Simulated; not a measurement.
# Sc2W: one candidate structure, part 2 of 3

Aim: relax Sc2W from this start, cubic Laves (C15) type (Fd-3m, No. 227), and see where it ends.

DFT PBE, scalar-relativistic, plane waves, PAW. The steps go on from the part before.

### Step 4. The relaxation (candidate A)

input.yaml

```yaml
crystal:
  lattice:
    - [0.0, 3.8764657073, 3.8764657073]
    - [3.8764657073, 0.0, 3.8764657073]
    - [3.8764657073, 3.8764657073, 0.0]
  atoms:
    - { symbol: Sc, position: [0.125, 0.125, 0.125] }
    - { symbol: Sc, position: [0.625, 0.125, 0.125] }
    - { symbol: Sc, position: [0.125, 0.125, 0.625] }
    - { symbol: Sc, position: [0.125, 0.625, 0.125] }
    - { symbol: W, position: [0.5, 0.5, 0.5] }
    - { symbol: W, position: [0.75, 0.75, 0.75] }
basis:
  ecutwfc: 420
kpoints:
  mp_grid: { grid: [8, 8, 8] }
hamiltonian:
  xc: pbe
scf:
  occupations: { method: gaussian, width: 0.1 }
output:
  forces: true
  stress: true
  eigenvalues: true
relax:
  adjacent_minimum: "off"
  f_tol: 0.01
  max_steps: 80
  cell: { stress_tol: 0.05 }
```

Launch:

```sh
dft run input.yaml --threads 1 --pin off --max-ram 2560MiB --backend cpu --events-out ev --progress --plain --runs-dir out
```

Output:

```text
Warning: RAYON_NUM_THREADS=1 ignored (pool sized by the plan → 1); use --threads N
Engine: dft, aarch64-unknown-linux-gnu
Pseudopotentials: kind: paw
Pseudopotential: Sc, paw, valence charge 11, recommended cutoff 420 eV (normal), Sc.paw
Pseudopotential: W, paw, valence charge 14, recommended cutoff 420 eV (normal), W.paw
Functional definition: PBE
  parameter kappa = 0.804
  parameter beta = 0.06672455060314922
  exchange = pbe_x(kappa = kappa, mu = beta*pi^2/3)
  correlation = pbe_c(beta = beta)
Crystal: 6 atoms, lattice volume = 116.503 Å³
Basis set: ecut = 420 eV, 2229 PW (Γ), exchange–correlation on 80×80×80 points (8 copies of the dense FFT grid, shifted against one another)
Bands: 44, of which v1, the nominal top of the filled ones, is band 36 counted from 1 (35 counted from 0)
Symmetry: 48 space group operations
Space group: Fd-3m (ITA 227), of the structure as read, at distance tolerance 4.9e-5 Å
k-points: 29 of 512
Non-local potential: Sc, projectors of the file, l = 0: 3, l = 1: 2, l = 2: 3, l = 3: 1
Non-local potential: W, projectors of the file, l = 0: 3, l = 1: 2, l = 2: 2, l = 3: 1
PAW form: soft (Blöchl's): semilocal exchange-correlation on the pseudo side does not see the compensation charge
PAW one-centre angular grid: Sc, 590 points (default); XC on 64 Gauss nodes
PAW one-centre angular grid: W, 590 points (default); XC on 64 Gauss nodes
Initial density: superposition of atomic densities (neutral atoms: chi_scale 0, normalization atom), corrected by the library's trained network
Initial wavefunctions: pseudopotential atomic-orbital guess
Functional: x = pbe(κ = 0.804, μ = 0.2195149727645171), c = pbe(β = 0.06672455060314922)
SCF iter   1: F=—  HF=-29307.957508 eV  |F-HF|=—  |Δ(HF+E_count)|=         —  Δρ=8.20e-3  dr2=2.46e-1  ethr=1.77e-3  ⟨swp⟩=5.9  Hψ=5025  notcnv=0
preconditioner: auto → Kerker (q_TF=auto, 2.518 Å⁻¹)  [metal: Δε(μ)=0.017 eV  Ē_g=2.683 eV  σ=0.100 eV  W_gap=0.09  n_scr=26 (ndim 8)  ℏωp=16.9 eV  f_vac=0.000  D(μ)=8.85/eV (n_scr^D=112)]
SCF iter   2: F=—  HF=-29307.937201 eV  |F-HF|=—  |Δ(HF+E_count)|=   2.03e-2  Δρ=4.15e-3  dr2=5.43e-2  ethr=3.42e-4  ⟨swp⟩=1.0  Hψ=1508  notcnv=0
SCF iter   3: F=—  HF=-29307.930933 eV  |F-HF|=—  |Δ(HF+E_count)|=   6.27e-3  Δρ=6.84e-4  dr2=3.51e-4  ethr=7.55e-5  ⟨swp⟩=2.0  Hψ=1460  notcnv=0
SCF iter   4: F=—  HF=-29307.930983 eV  |F-HF|=—  |Δ(HF+E_count)|=   4.99e-5  Δρ=1.99e-4  dr2=5.30e-5  ethr=4.87e-7  ⟨swp⟩=2.7  Hψ=2273  notcnv=0
SCF iter   5: F=—  HF=-29307.930984 eV  |F-HF|=—  |Δ(HF+E_count)|=   1.58e-6  Δρ=4.06e-5  dr2=1.93e-6  ethr=7.36e-8  ⟨swp⟩=2.3  Hψ=1707  notcnv=0
SCF iter   6: F=-29307.930984 eV  HF=-29307.930984 eV  |F-HF|=1.14e-8  |Δ(HF+E_count)|=   2.42e-7  Δρ=9.02e-6  dr2=8.49e-8  ethr=1.39e-10  ⟨swp⟩=7.5  Hψ=5484  notcnv=0
SCF 1 converged in 6 iterations: F = -29307.930984 eV  dr2 = 8.49e-8
relax step   1: F+E_penalty+E_count = -29307.93098436 eV  Δ(F+E_penalty+E_count) = +0.000e0 eV  max|allowed force component| = 7.710e-18 eV/Å  Δτ_max = 0.0000 Å  P = -0.134 GPa  Ω = 116.503 Å³  (6 SCF iters, dr2 threshold 1.00e-7 eV, accepted)
Crystal: 6 atoms, lattice volume = 116.228 Å³
Initial density: handed on by an earlier stage of this run
Initial wavefunctions: those handed on with the density
iter 1 solved again at ethr=1.55e-6 eV; its pass at ethr=3.10e-3 eV (dr2=1.12e-3 eV) is discarded
SCF iter   1: F=—  HF=-29307.931199 eV  |F-HF|=—  |Δ(HF+E_count)|=         —  Δρ=5.30e-4  dr2=1.15e-3  ethr=1.55e-6  ⟨swp⟩=1.0  Hψ=4674  notcnv=0
preconditioner: auto → Kerker (q_TF=auto, 2.519 Å⁻¹)  [metal: Δε(μ)=0.031 eV  Ē_g=2.649 eV  σ=0.100 eV  W_gap=0.18  n_scr=26 (ndim 8)  ℏωp=16.9 eV  f_vac=0.000  D(μ)=9.30/eV (n_scr^D=112)]
SCF iter   2: F=—  HF=-29307.931100 eV  |F-HF|=—  |Δ(HF+E_count)|=   9.95e-5  Δρ=2.05e-4  dr2=1.84e-4  ethr=1.55e-6  ⟨swp⟩=1.4  Hψ=1291  notcnv=0
SCF iter   3: F=—  HF=-29307.931082 eV  |F-HF|=—  |Δ(HF+E_count)|=   1.82e-5  Δρ=3.28e-5  dr2=9.00e-7  ethr=2.55e-7  ⟨swp⟩=2.0  Hψ=1518  notcnv=0
SCF iter   4: F=—  HF=-29307.931080 eV  |F-HF|=—  |Δ(HF+E_count)|=   1.74e-6  Δρ=9.16e-6  dr2=3.09e-7  ethr=1.25e-9  ⟨swp⟩=2.0  Hψ=2342  notcnv=0
iter 5 did not close the SCF: its close was put off for the readings that it lacked (scf_convergence_deferred on its scf_iter line)
SCF iter   5: F=-29307.931080 eV  HF=-29307.931080 eV  |F-HF|=1.99e-8  |Δ(HF+E_count)|=   2.85e-8  Δρ=2.62e-6  dr2=2.33e-8  ethr=4.30e-10  ⟨swp⟩=1.9  Hψ=1405  notcnv=0
SCF iter   6: F=-29307.931080 eV  HF=-29307.931080 eV  |F-HF|=2.18e-11  |Δ(HF+E_count)|=   1.94e-9  Δρ=3.04e-7  dr2=1.18e-10  ethr=3.24e-11  ⟨swp⟩=2.8  Hψ=3327  notcnv=0
SCF 2 converged in 6 iterations: F = -29307.931080 eV  dr2 = 1.18e-10
relax step   2: F+E_penalty+E_count = -29307.93108002 eV  Δ(F+E_penalty+E_count) = -9.566e-5 eV  max|allowed force component| = 7.710e-17 eV/Å  Δτ_max = 0.0000 Å  P = +0.098 GPa  Ω = 116.228 Å³  energy of the carried Pulay correction = +6.473e-5 eV  (6 SCF iters, dr2 threshold 4.47e-8 eV, accepted)
Crystal: 6 atoms, lattice volume = 116.344 Å³
iter 1 solved again at ethr=2.77e-7 eV; its pass at ethr=3.10e-3 eV (dr2=1.99e-4 eV) is discarded
SCF iter   1: F=—  HF=-29307.931110 eV  |F-HF|=—  |Δ(HF+E_count)|=         —  Δρ=2.24e-4  dr2=2.05e-4  ethr=2.77e-7  ⟨swp⟩=1.0  Hψ=4669  notcnv=0
preconditioner: auto → Kerker (q_TF=auto, 2.519 Å⁻¹)  [metal: Δε(μ)=0.033 eV  Ē_g=2.650 eV  σ=0.100 eV  W_gap=0.18  n_scr=26 (ndim 8)  ℏωp=16.9 eV  f_vac=0.000  D(μ)=9.28/eV (n_scr^D=112)]
SCF iter   2: F=—  HF=-29307.931101 eV  |F-HF|=—  |Δ(HF+E_count)|=   9.33e-6  Δρ=8.67e-5  dr2=3.28e-5  ethr=2.77e-7  ⟨swp⟩=1.4  Hψ=1293  notcnv=0
SCF iter   3: F=—  HF=-29307.931086 eV  |F-HF|=—  |Δ(HF+E_count)|=   1.51e-5  Δρ=1.36e-5  dr2=1.54e-7  ethr=4.55e-8  ⟨swp⟩=2.0  Hψ=1519  notcnv=0
SCF iter   4: F=—  HF=-29307.931088 eV  |F-HF|=—  |Δ(HF+E_count)|=   2.24e-6  Δρ=3.83e-6  dr2=5.51e-8  ethr=2.14e-10  ⟨swp⟩=2.1  Hψ=2343  notcnv=0
iter 5 did not close the SCF: its close was put off for the readings that it lacked (scf_convergence_deferred on its scf_iter line)
SCF iter   5: F=-29307.931088 eV  HF=-29307.931088 eV  |F-HF|=3.58e-9  |Δ(HF+E_count)|=   5.21e-9  Δρ=1.10e-6  dr2=4.18e-9  ethr=7.65e-11  ⟨swp⟩=1.9  Hψ=1412  notcnv=0
SCF iter   6: F=-29307.931088 eV  HF=-29307.931088 eV  |F-HF|=0.00e0  |Δ(HF+E_count)|=  3.78e-10  Δρ=1.31e-7  dr2=2.18e-11  ethr=5.81e-12  ⟨swp⟩=2.0  Hψ=3218  notcnv=0
SCF 3 converged in 6 iterations: F = -29307.931088 eV  dr2 = 2.18e-11
relax step   3: F+E_penalty+E_count = -29307.93108815 eV  Δ(F+E_penalty+E_count) = -8.131e-6 eV  max|allowed force component| = 4.086e-17 eV/Å  Δτ_max = 0.0000 Å  P = -0.000 GPa  Ω = 116.344 Å³  energy of the carried Pulay correction = +3.733e-5 eV  (6 SCF iters, dr2 threshold 2.41e-8 eV, accepted)
Initial wavefunctions: pseudopotential atomic-orbital guess (no wavefunctions were taken with the density)
iter 1 solved again at ethr=1.58e-6 eV; its pass at ethr=3.10e-3 eV (dr2=1.14e-3 eV) is discarded
SCF iter   1: F=—  HF=-29307.931057 eV  |F-HF|=—  |Δ(HF+E_count)|=         —  Δρ=2.54e-6  dr2=2.79e-9  ethr=1.58e-6  ⟨swp⟩=2.9  Hψ=7542  notcnv=0
eigensolver tolerance schedule: the retry pair's looser diagonalisation over-reported the residual by 406570.51 of it (diagonalisation noise at an unbounded share of the residual, at the tolerance the schedule requests for it); recorded, not acted on — ethr = c·dr2/N_el stays at c = 1.0e-1
preconditioner: auto → Kerker (q_TF=auto, 2.519 Å⁻¹)  [metal: Δε(μ)=0.033 eV  Ē_g=2.649 eV  σ=0.100 eV  W_gap=0.18  n_scr=26 (ndim 8)  ℏωp=16.9 eV  f_vac=0.000  D(μ)=9.28/eV (n_scr^D=112)]
SCF iter   2: F=—  HF=-29307.931060 eV  |F-HF|=—  |Δ(HF+E_count)|=   2.68e-6  Δρ=1.14e-6  dr2=1.36e-9  ethr=3.88e-12  ⟨swp⟩=4.3  Hψ=3577  notcnv=0
SCF iter   3: F=—  HF=-29307.931060 eV  |F-HF|=—  |Δ(HF+E_count)|=  2.18e-11  Δρ=6.79e-7  dr2=3.76e-10  ethr=1.88e-12  ⟨swp⟩=1.0  Hψ=1277  notcnv=0
iter 4 did not close the SCF: its close was put off for the readings that it lacked (scf_convergence_deferred on its scf_iter line)
SCF iter   4: F=-29307.931060 eV  HF=-29307.931060 eV  |F-HF|=7.28e-12  |Δ(HF+E_count)|=  4.00e-11  Δρ=5.75e-8  dr2=2.55e-12  ethr=1.00e-12  ⟨swp⟩=2.0  Hψ=1440  notcnv=0
iter 5 did not close the SCF: its close was put off for the readings that it lacked (scf_convergence_deferred on its scf_iter line)
SCF iter   5: F=-29307.931060 eV  HF=-29307.931060 eV  |F-HF|=0.00e0  |Δ(HF+E_count)|=  1.09e-11  Δρ=1.17e-8  dr2=1.67e-13  ethr=1.00e-12  ⟨swp⟩=1.0  Hψ=1276  notcnv=0
iter 6 did not close the SCF: its close was put off for the readings that it lacked (scf_convergence_deferred on its scf_iter line)
SCF iter   6: F=-29307.931060 eV  HF=-29307.931060 eV  |F-HF|=1.09e-11  |Δ(HF+E_count)|=  1.09e-11  Δρ=4.04e-9  dr2=1.43e-14  ethr=1.00e-12  ⟨swp⟩=1.0  Hψ=1276  notcnv=0
iter 7 did not close the SCF: its close was put off for the readings that it lacked (scf_convergence_deferred on its scf_iter line)
SCF iter   7: F=-29307.931060 eV  HF=-29307.931060 eV  |F-HF|=7.28e-12  |Δ(HF+E_count)|=  7.28e-12  Δρ=5.99e-10  dr2=3.38e-16  ethr=1.00e-12  ⟨swp⟩=1.0  Hψ=1276  notcnv=0
SCF iter   8: F=-29307.931060 eV  HF=-29307.931060 eV  |F-HF|=0.00e0  |Δ(HF+E_count)|=  1.09e-11  Δρ=2.73e-10  dr2=1.42e-16  ethr=1.00e-12  ⟨swp⟩=1.0  Hψ=2669  notcnv=0
SCF 4 converged in 8 iterations: F = -29307.931060 eV  dr2 = 1.42e-16
relax step   4: F+E_penalty+E_count = -29307.93105988 eV  Δ(F+E_penalty+E_count) = +2.827e-5 eV  max|allowed force component| = 5.320e-17 eV/Å  Δτ_max = 0.0000 Å  P = -0.000 GPa  Ω = 116.344 Å³  stress off target by 1.16e-4 GPa  SCF on the basis re-selected at this cell (its energy is not comparable with the rows above)  (8 SCF iters)
basis re-selected at this cell: Δ(F+E_penalty+E_count) = +2.827e-5 eV, ΔP = +0.000 GPa vs the last step (what re-selecting the basis moved, of the pressure what is left beyond the Pulay correction that the steps carried, after the strain that the cell walked since its last selection, with what the two solves' SCF thresholds leave and, on support functions, any second-order correction that the steps lacked; it is no measure of the basis error at this ecutwfc). This SCF's stress stands 1.16e-4 GPa from its target on what of the cell is left free (relax.cell.stress_tol is 5.00e-2 GPa) and its largest allowed force component is 5.32e-17 eV/Å (relax.f_tol is 1.00e-2 eV/Å): within both
SCF converged after 8 iterations
Free energy (F): -29307.931060 eV
Harris-Foulkes:  -29307.931060 eV  (|F-HF|=0.00e0)
Internal energy: -29307.884639 eV  (E = F + TS)
E sigma→0 (E₀):  -29307.907849 eV
Entropy (-TS):   -0.046421 eV (-7.737 meV/atom)
Fermi energy:    13.637901 eV
--- Per-component energies (eV) ---
  E_band       = -842.480066
  E_kinetic    = 1944.054042
  E_local      = -4535.499930  (includes V_loc(G=0)·N_el)
  E_nonlocal   = 342.149828
  E_hartree    = 1558.635313
  E_xc         = -949.090455
  E_vxc        = -991.698003  (∫ρ·V_xc dr)
  E_paw        = -20949.781277  (= ΣΔE_a)
  E_vpaw       = -718.756551  (= ΣTr[D̂ρ^β])
  E_aug_tail   = -0.000078  (compensation charges beyond the density's cutoff)
  E_ewald      = -6718.352082
  E_smearing   = -0.046421  (= −TS)
  E_closure    = -0.000000  (closes the sum)
  Σ components = -29307.931060   (vs F -29307.931060, Δ=0.00e0)
--- Forces (eV/Å), atoms counted from 1 ---
  atom   1  Sc     0.00000000    -0.00000000     0.00000000
  atom   2  Sc    -0.00000000     0.00000000     0.00000000
  atom   3  Sc    -0.00000000     0.00000000    -0.00000000
  atom   4  Sc    -0.00000000     0.00000000     0.00000000
  atom   5  W     -0.00000000     0.00000000    -0.00000000
  atom   6  W      0.00000000    -0.00000000     0.00000000
  max |Σ_I F_I| component: 2.78e-17 eV/Å
--- Stress (GPa, compression-positive) ---
       -0.000116       0.000000       0.000000
        0.000000      -0.000116       0.000000
        0.000000       0.000000      -0.000116
  P = ⅓ Tr σ = -0.0001 GPa (-0.001 kbar)
--- Band table (eV; the first three rows and the last of 29) ---
  k-point 0: bands = ["-59.9528", "-59.9460", "-35.0972", "-34.7971", "-34.7971", "-34.7971", "-24.1165", "-24.1165", "-24.1165", "-24.0599", "-24.0599", "-24.0599", "-14.8123", "-13.9918", "-13.9918", "-13.9918", "-13.7316", "-13.7316", "-13.1797", "-13.1797", "-13.1797", "-13.1071", "-13.1071", "-13.1071", "7.5977", "11.0145", "11.8399", "11.8399", "11.8399", "12.6646", "12.6646", "12.7702", "12.7702", "12.7702", "13.4078", "13.4078", "13.4078", "13.9669", "13.9669", "15.3500", "15.3500", "15.3500", "15.5265", "15.5265"]
  k-point 1: bands = ["-59.9526", "-59.9462", "-35.0890", "-34.8059", "-34.7971", "-34.7971", "-24.1175", "-24.1175", "-24.1162", "-24.0601", "-24.0590", "-24.0590", "-14.7752", "-13.9842", "-13.9749", "-13.9749", "-13.7230", "-13.7230", "-13.2016", "-13.2016", "-13.1796", "-13.1609", "-13.1132", "-13.1132", "7.7514", "11.0937", "11.8143", "11.8143", "11.8211", "12.4122", "12.7633", "12.7633", "12.7854", "12.7854", "13.4340", "13.4388", "13.4388", "14.0039", "14.0039", "15.3446", "15.3446", "15.3619", "15.5037", "15.5037"]
  k-point 2: bands = ["-59.9521", "-59.9467", "-35.0668", "-34.8296", "-34.7972", "-34.7972", "-24.1197", "-24.1197", "-24.1148", "-24.0609", "-24.0569", "-24.0569", "-14.6785", "-13.9545", "-13.9343", "-13.9343", "-13.6909", "-13.6909", "-13.3090", "-13.2731", "-13.2731", "-13.1795", "-13.1202", "-13.1202", "8.1916", "11.1677", "11.4608", "11.7954", "11.7954", "12.2322", "12.7945", "12.7945", "12.9539", "12.9539", "13.4132", "13.5580", "13.5580", "14.0834", "14.0834", "15.2521", "15.2521", "15.3489", "15.5637", "15.5637"]
  k-point 28: bands = ["-59.9494", "-59.9494", "-34.9497", "-34.9497", "-34.7976", "-34.7976", "-24.1268", "-24.1268", "-24.0883", "-24.0883", "-24.0488", "-24.0488", "-14.1897", "-14.1897", "-13.7688", "-13.7688", "-13.5819", "-13.5819", "-13.5436", "-13.5436", "-13.3037", "-13.3037", "-13.2307", "-13.2307", "10.2617", "10.2617", "11.1770", "11.1770", "12.4715", "12.4715", "12.7066", "12.7066", "13.1974", "13.1974", "13.5935", "13.5935", "13.6947", "13.6947", "14.4834", "14.4834", "14.9385", "14.9385", "16.0779", "16.0779"]
--- Relaxed structure (3 steps of the walk, 3 accepted, 1 SCFs on fresh bases) ---
  F+E_penalty+E_count = -29307.93105988 eV   max|allowed force component| = 5.320e-17 eV/Å   (the final SCF, on the basis selected at the relaxed cell)
  cell:  # Å, volume = 116.3443 Å³
    - [-2.547686016447794e-35, 3.8747029798437302, 3.8747029798437302]
    - [3.8747029798437302, 1.2738430082238976e-35, 3.8747029798437302]
    - [3.8747029798437302, 3.8747029798437302, -4.4584505287836414e-35]
  atoms:
    - { symbol: Sc, position: [0.125, 0.125, 0.125] }
    - { symbol: Sc, position: [0.6250000000000001, 0.125, 0.12499999999999994] }
    - { symbol: Sc, position: [0.125, 0.125, 0.6250000000000001] }
    - { symbol: Sc, position: [0.125, 0.6250000000000001, 0.12499999999999994] }
    - { symbol: W, position: [0.5, 0.5, 0.5] }
    - { symbol: W, position: [0.7500000000000001, 0.7500000000000001, 0.7500000000000001] }
```

It took 36 s on 1 thread of Arm Neoverse V2, shared host; peak memory 0.45 GiB.

Relaxation path:

| step | energy from step 1 (eV/cell) | largest force component (eV/Å) | pressure (GPa) | volume (Å³) |
| --- | --- | --- | --- | --- |
| 1 | 0.0000 | 0.0000 | -0.13 | 116.50 |
| 2 | -0.0001 | 0.0000 | 0.10 | 116.23 |
| 3 | -0.0001 | 0.0000 | 0.00 | 116.34 |
| 4 | -0.0001 | 0.0000 | 0.00 | 116.34 |

Step 1 is the start. Step 4 repeats the geometry before it on a plane-wave basis chosen anew for that cell, so its energy need not be comparable with the rows above.

Lengths and angles in the start's conventional setting:

|  | before | after | change |
| --- | --- | --- | --- |
| a (Å) | 7.753 | 7.749 | 0.0 % |
| b (Å) | 7.753 | 7.749 | 0.0 % |
| c (Å) | 7.753 | 7.749 | 0.0 % |
| volume (Å³/atom) | 19.42 | 19.39 | -0.1 % |
| shortest distance (Å) | 2.741 | 2.740 | 0.0 % |
| space group (0.01 Å) | Fd-3m | Fd-3m | same |

Forces and stress were held to the start's 48 operations: a distortion of lower symmetry was not tested.

### Step 5. Variant: ecutrho_ratio 6, chi_scale 0.0

input.yaml

```yaml
crystal:
  lattice:
    - [0.0, 3.8747029798, 3.8747029798]
    - [3.8747029798, 0.0, 3.8747029798]
    - [3.8747029798, 3.8747029798, 0.0]
  atoms:
    - { symbol: Sc, position: [0.125, 0.125, 0.125] }
    - { symbol: Sc, position: [0.625, 0.125, 0.125] }
    - { symbol: Sc, position: [0.125, 0.125, 0.625] }
    - { symbol: Sc, position: [0.125, 0.625, 0.125] }
    - { symbol: W, position: [0.5, 0.5, 0.5] }
    - { symbol: W, position: [0.75, 0.75, 0.75] }
basis:
  ecutwfc: 420
  ecutrho_ratio: 6
kpoints:
  mp_grid: { grid: [8, 8, 8] }
hamiltonian:
  xc: pbe
scf:
  occupations: { method: gaussian, width: 0.1 }
  initial_density: { chi_scale: 0.0 }
output:
  forces: true
  eigenvalues: true
  stress: true
```

Launch:

```sh
dft run input.yaml --threads 1 --pin off --max-ram 2560MiB --backend cpu --events-out ev --progress --plain --runs-dir out
```

Output, cut to the lines that bear on the results:

```text
Warning: RAYON_NUM_THREADS=1 ignored (pool sized by the plan → 1); use --threads N
[...]
[... 4 set-up lines as earlier in the session ...]
[...]
Crystal: 6 atoms, lattice volume = 116.344 Å³
[...]
  atom   3  Sc     0.00000000     0.00000000    -0.00000000
  atom   4  Sc     0.00000000     0.00000000    -0.00000000
  atom   5  W     -0.00000000     0.00000000     0.00000000
  atom   6  W     -0.00000000     0.00000000     0.00000000
[...]
--- Stress (GPa, compression-positive) ---
       -0.000032       0.000000       0.000000
        0.000000      -0.000032      -0.000000
        0.000000       0.000000      -0.000032
  P = ⅓ Tr σ = -0.0000 GPa (-0.000 kbar)
--- Band table (eV; the first three rows and the last of 29) ---
[...]
```

Run time: 9.3 s. Hardware: 1 thread of Arm Neoverse V2, shared host; peak memory 0.45 GiB.

| run | ending | energy change | pressure (GPa) | gap (eV) | force (eV/Å) | cycles | time |
| --- | --- | --- | --- | --- | --- | --- | --- |
| step 4 | converged | 0 | 0.0 | 0.00 | 0.00 | - | 36 s |
| variant | converged | 0.0 meV/atom | 0.0 | 0.00 | 0.00 | 8 | 9.3 s |

Changing the numerical grids and start hardly moves the energy: 0.0 meV/atom.

### Step 6. Stability test: the unmoved cell on a coarse mesh (candidate A)

Changes to input.yaml since step 4:

```diff
@@ -2,5 +2,5 @@
   lattice:
-    - [0.0, 3.8764657073, 3.8764657073]
-    - [3.8764657073, 0.0, 3.8764657073]
-    - [3.8764657073, 3.8764657073, 0.0]
+    - [0.0, 3.8747029798, 3.8747029798]
+    - [3.8747029798, 0.0, 3.8747029798]
+    - [3.8747029798, 3.8747029798, 0.0]
   atoms:
@@ -15,3 +15,3 @@
 kpoints:
-  mp_grid: { grid: [8, 8, 8] }
+  mp_grid: { grid: [6, 6, 6] }
 hamiltonian:
@@ -24,6 +24 @@
   eigenvalues: true
-relax:
-  adjacent_minimum: "off"
-  f_tol: 0.01
-  max_steps: 80
-  cell: { stress_tol: 0.05 }
```

Launch:

```sh
dft run input.yaml --threads 1 --pin off --max-ram 2560MiB --backend cpu --events-out ev --progress --plain --runs-dir out
```

Output, cut to the lines that bear on the results:

```text
Warning: RAYON_NUM_THREADS=1 ignored (pool sized by the plan → 1); use --threads N
[...]
[... 4 set-up lines as earlier in the session ...]
[...]
Crystal: 6 atoms, lattice volume = 116.344 Å³
[...]
  atom   3  Sc     0.00000000    -0.00000000    -0.00000000
  atom   4  Sc     0.00000000    -0.00000000    -0.00000000
  atom   5  W     -0.00000000     0.00000000    -0.00000000
  atom   6  W     -0.00000000    -0.00000000     0.00000000
[...]
--- Stress (GPa, compression-positive) ---
       -0.065687      -0.000000       0.000000
        0.000000      -0.065687      -0.000000
        0.000000      -0.000000      -0.065687
  P = ⅓ Tr σ = -0.0657 GPa (-0.657 kbar)
--- Band table (eV; the first three rows and the last of 16) ---
[...]
```

It took 4.5 s on 1 thread of Arm Neoverse V2, shared host; peak memory 0.4 GiB.

(Continued in part 3 of 3.)
